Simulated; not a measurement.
# SbPb: the cost of one run

Method: DFT PBE, scalar-relativistic, plane waves, PAW.

16 further runs of the same task are left out: 16 set aside as unsound or not needed.

### 1 The system as given

The structure is cubic, space group Fm-3m (No. 225). Conventional cell: a = 6.383 Å, b = 6.383 Å, c = 6.383 Å, α = 90.00°, β = 90.00°, γ = 90.00°. Sb (site symmetry m-3m) is surrounded by 6 Pb at 3.19 Å. Pb (site symmetry m-3m) is surrounded by 6 Sb at 3.19 Å.

Structure file:

```
Sb Pb
1.0
     0.00000    3.19138    3.19138
     3.19138    0.00000    3.19138
     3.19138    3.19138    0.00000
Sb Pb
1 1
Direct
  0.50000 0.50000 0.50000
  0.00000 0.00000 0.00000
```

It goes back to an entry of the Materials Project, which need not be the stable form.

It is the result of an earlier relaxation at this level (volume 32.50 Å³/atom; gap on the mesh: none (metal)).

### 2 What is varied

The energy is mapped over volume and the cell's shape.

The axes are (1) volume per atom: 7 values from 29.90 to 35.10 Å³; (2) c/a of the conventional cell: 7 values from 0.923 to 1.083.

Nothing else is relaxed (symmetry fixes all fractional coordinates). Energies count from the relaxed crystal. Points are written as (first, second).

### 3 The run at (29.90 Å³, 0.974)

The input, input.yaml:

```yaml
crystal:
  lattice:
    - [0.0, 3.1317198589, 3.0490424547]
    - [3.1317198589, 0.0, 3.0490424547]
    - [3.1317198589, 3.1317198589, 0.0]
  atoms:
    - { symbol: Sb, position: [0.5, 0.5, 0.5] }
    - { symbol: Pb, position: [0.0, 0.0, 0.0] }
basis:
  ecutwfc: 420
kpoints:
  mp_grid: { grid: [14, 14, 14] }
hamiltonian:
  xc: pbe
  pseudopotentials: { kind: paw }
scf:
  occupations: { method: gaussian, width: 0.15 }
output:
  forces: true
  stress: true
  eigenvalues: true
  write_density: true
  write_potential: true
  elf: true
  volumetric_format: npy
```

Command:

```console
> dft run input.yaml --threads 1 --pin off --max-ram 2048MiB --backend cpu --events-out ev --progress --plain --runs-dir out
```

What time and memory should one allow on 1 thread of Arm Neoverse N1, shared host?

About 34 s, with a peak of 0.48 GiB.
